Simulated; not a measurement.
# C2H4OS: atomisation energy, by script

How much energy holds C2H4OS together? A script is to give an atomisation energy; the system is C2H4OS.

Computed with an electronic-structure code, driven from Python. Level of theory: PBE+D3(BJ)/6-31G*.

## (1) The system

Bond lengths: S1–C2 1.684 Å, C2–C3 1.481 Å, C2–O4 1.438 Å, C3–O4 1.398 Å, S1–H5 1.328 Å, C2–H6 1.100 Å, C3–H7 1.141 Å, C3–H8 1.044 Å. Angles: S1–C2–C3 118.8°, S1–C2–O4 117.8°, S1–C2–H6 116.4°, C3–C2–O4 57.2°, C3–C2–H6 118.5°, O4–C2–H6 114.8°, C2–S1–H5 99.4°, C2–C3–O4 59.9°, C2–C3–H7 118.0°, C2–C3–H8 123.3°, O4–C3–H7 112.8°, O4–C3–H8 122.8°, H7–C3–H8 111.0°, C2–O4–C3 62.9°.

The script holds or builds the structure itself.

## (2) The code

c2h4os_tae.py

```python
"""Energy to split C2H4OS into its atoms."""

from collections import Counter

import dft as az

BASIS = "6-31G*"
FUNCTIONAL = "pbe"
DISPERSION = "d3bj"


def single_point(molecule, charge=0, unpaired=0):
    calc = (
        molecule.calculation()
        .basis(gaussian=BASIS)
        .functional(FUNCTIONAL, dispersion=DISPERSION)
    )
    if charge:
        calc = calc.charge(charge)
    if unpaired:
        calc = calc.spin("collinear", total=unpaired)
    report = calc.run(threads=1, backend="cpu").report
    if report["published_state_doubts"]:
        print("  doubts:", report["published_state_doubts"])
    return report["free_energy_ev"]

geometry_ang = [
    ("S", (-1.5555, 0.2281, -0.9376)),
    ("C", (-0.0166, 0.5555, -0.336)),
    ("C", (0.7655, -0.55, 0.2625)),
    ("O", (0.1922, 0.4267, 1.0814)),
    ("H", (-2.1723, -0.0754, 0.1982)),
    ("H", (0.527, 1.3862, -0.8092)),
    ("H", (1.9043, -0.4835, 0.2243)),
    ("H", (0.4476, -1.5448, 0.2606)),
]
mol = az.Crystal.molecule()
for symbol, xyz in geometry_ang:
    mol = mol.atom(symbol, xyz)

# Hund ground states
unpaired = {"S": 2, "C": 2, "O": 2, "H": 1}
counts = Counter(site.symbol for site in mol.cartesian_sites)
atom_energy = {s: single_point(az.Crystal.molecule().atom(s, (0, 0, 0)), 0, unpaired[s]) for s in counts}
whole = single_point(mol, 0, 0)
for s, e in atom_energy.items():
    print(f"{s:2s} x{counts[s]}  {e:14.5f} eV")
print(f"C2H4OS: {whole:.5f} eV")
split = sum(counts[s] * e for s, e in atom_energy.items()) - whole
print(f"atomisation energy (no zero-point term): {23.060548 * split:.1f} kcal/mol, {split / sum(counts.values()):.3f} eV an atom")
```

## (3) The calls as engine input

The package turns the script's settings into the engine's input (first run):

```yaml
crystal:
  periodic: [false, false, false]
  atoms:
    - { symbol: S, position_ang: [0.0, 0.0, 0.0] }
basis:
  gaussian:
    orbitals: "6-31G*"
hamiltonian:
  xc: pbe
  dispersion: d3bj
magnetization:
  spin_polarized: true
  initial_magnetization: 2.0
```

## (4) Launch

Launch:

```bash
$ python c2h4os_tae.py
```

What it wrote:

```text
S  x1    -10827.69379 eV
C  x2     -1028.12444 eV
O  x1     -2040.14094 eV
H  x4       -13.53580 eV
C2H4OS: -15009.63795 eV
atomisation energy (no zero-point term): 724.4 kcal/mol, 3.926 eV an atom
```

Run time: 2.9 s. Hardware: 1 thread of Arm Neoverse V1, shared host; peak memory 0.15 GiB.

## (5) Inputs of later runs

The engine's inputs for some of the other runs:

Run 2, against run 1:

```diff
@@ -4 +4 @@
-    - { symbol: S, position_ang: [0.0, 0.0, 0.0] }
+    - { symbol: C, position_ang: [0.0, 0.0, 0.0] }
```

Run 3, against run 1:

```diff
@@ -4 +4 @@
-    - { symbol: S, position_ang: [0.0, 0.0, 0.0] }
+    - { symbol: O, position_ang: [0.0, 0.0, 0.0] }
```

Run 4, against run 1:

```diff
@@ -4 +4 @@
-    - { symbol: S, position_ang: [0.0, 0.0, 0.0] }
+    - { symbol: H, position_ang: [0.0, 0.0, 0.0] }
@@ -13 +13 @@
-  initial_magnetization: 2.0
+  initial_magnetization: 1.0
```

## (6) The runs side by side

The 5 runs, in the order started:

```csv
run,system,unpaired or total moment,energy (eV),<S²>,SCF cycles,CPU time (s)
1,S,2,-10827.6938,2.00,22,0.3
2,C,2,-1028.1244,2.00,30,0.21
3,O,2,-2040.1409,2.00,26,0.24
4,H,1,-13.5358,0.75,8,0.04
5,C2H4OS,not set,-15009.6380,0.00,18,1.6
```

Totals carry meaning only in balanced differences at one level of theory.

## (7) Results

| quantity | value |
| --- | --- |
| atomisation energy, no zero point | 724.4 kcal/mol |
| runs compared | 5 |

**Reading.** Zero-point motion and spin-orbit terms of the atoms are left out, and both would lower it. 724.4 kcal/mol from the electronic energies, without the zero-point term. The geometry is a force-field or estimated start, not a minimum of this method, and the basis set is short of its limit. All parts are taken at fixed geometry, without zero-point energy.
